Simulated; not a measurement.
# CrO2 (2H monolayer type, one sheet): Wannier inputs, tried as typed

Aim: run 1 Wannier input for CrO2 (2H monolayer type, one sheet) as typed, and read from each log whether it ends well.

Computed with an electronic-structure code (plane waves, PAW; settings as the input shows, unless a step's input says otherwise).

## 1. The system as given

It takes space group P-6m2 (No. 187, hexagonal). Conventional cell: a = 2.599 Å, b = 2.599 Å, c = 28.815 Å, α = 90.00°, β = 90.00°, γ = 120.00°. Cr (site symmetry -6m2) has 6 O at 1.89 Å as nearest neighbours. Around O (site symmetry 3m) lie 3 Cr at 1.89 Å.

As a file:

```
Cr O
1.0
     2.59922    0.00000    0.00000
    -1.29961    2.25099    0.00000
     0.00000    0.00000   28.81477
Cr O
1 2
Direct
  0.33333 0.66667 0.31234
  0.66667 0.33333 0.35208
  0.66667 0.33333 0.27260
```

Cell and atoms come from an earlier r2SCAN relaxation. No spin polarisation is used; should the compound be magnetic, its bands and low-energy spectrum would differ. The cell holds one sheet and vacuum, and is periodic in the plane alone; ε, where given, is a mean over the whole height of the cell, so ε₂ and ε₁ − 1 scale inversely with that height and aren't the sheet's own values.

## 2. Input 1

Contents of input.yaml:

```yaml
crystal:
  lattice:
    - [2.5992218032, 0.0, 0.0]
    - [-1.2996109016, 2.2509921116, 0.0]
    - [0.0, 0.0, 28.8147732808]
  atoms:
    - { symbol: Cr, position: [0.3333333333, 0.6666666667, 0.3123397818] }
    - { symbol: O, position: [0.6666666667, 0.3333333333, 0.3520775642] }
    - { symbol: O, position: [0.6666666667, 0.3333333333, 0.2726019994] }
  periodic: [true, true, false]
kpoints:
  mp_grid: { grid: [9, 9, 1] }
  band_path:
    path:
      - [0, 0, 0]
      - [0.5, 0, 0]
      - [0.3333333333333, 0.3333333333333, 0]
      - [0, 0, 0]
    npoints: 10
hamiltonian:
  xc: pbe
scf:
  occupations: { method: fixed }
  n_extra_bands: 6
output:
  forces: false
  stress: false
  eigenvalues: true
  wannier:
    kmesh: [9, 9, 1]
    projections: []
    minimise: true
    write_hr: true
    conv_tol: 1.0e-08
    max_iter: 1000
    disentanglement: { window: [-17.16, 2.25], frozen_window: [-13.16, -5.75] }
```

On the command line:

```bash
> dft run input.yaml --threads 4 --pin off --max-ram 5529MiB --backend cpu --events-out ev --progress --plain --runs-dir out
```

Standard output:

```text
Error: invalid value for `output.wannier.projections`: must list at least one trial orbital
```

It took 0.08 s on 4 threads of Arm Neoverse N1, shared host; peak memory 0.077 GiB.

**Diagnosis.** The program refused the input. No trial orbital is listed. To mend it, list the trial orbitals.

## 3. How the runs ended

| input | settings | ended | fault | time |
| --- | --- | --- | --- | --- |
| 1 | PBE, 0 functions, 9×9×1, window -17.16 to 2.25 eV, frozen -13.16 to -5.75 eV | refused | no trial orbital is listed | 0.08 s |

1 refused. No run passed without a fault or warning, so no result is quoted.
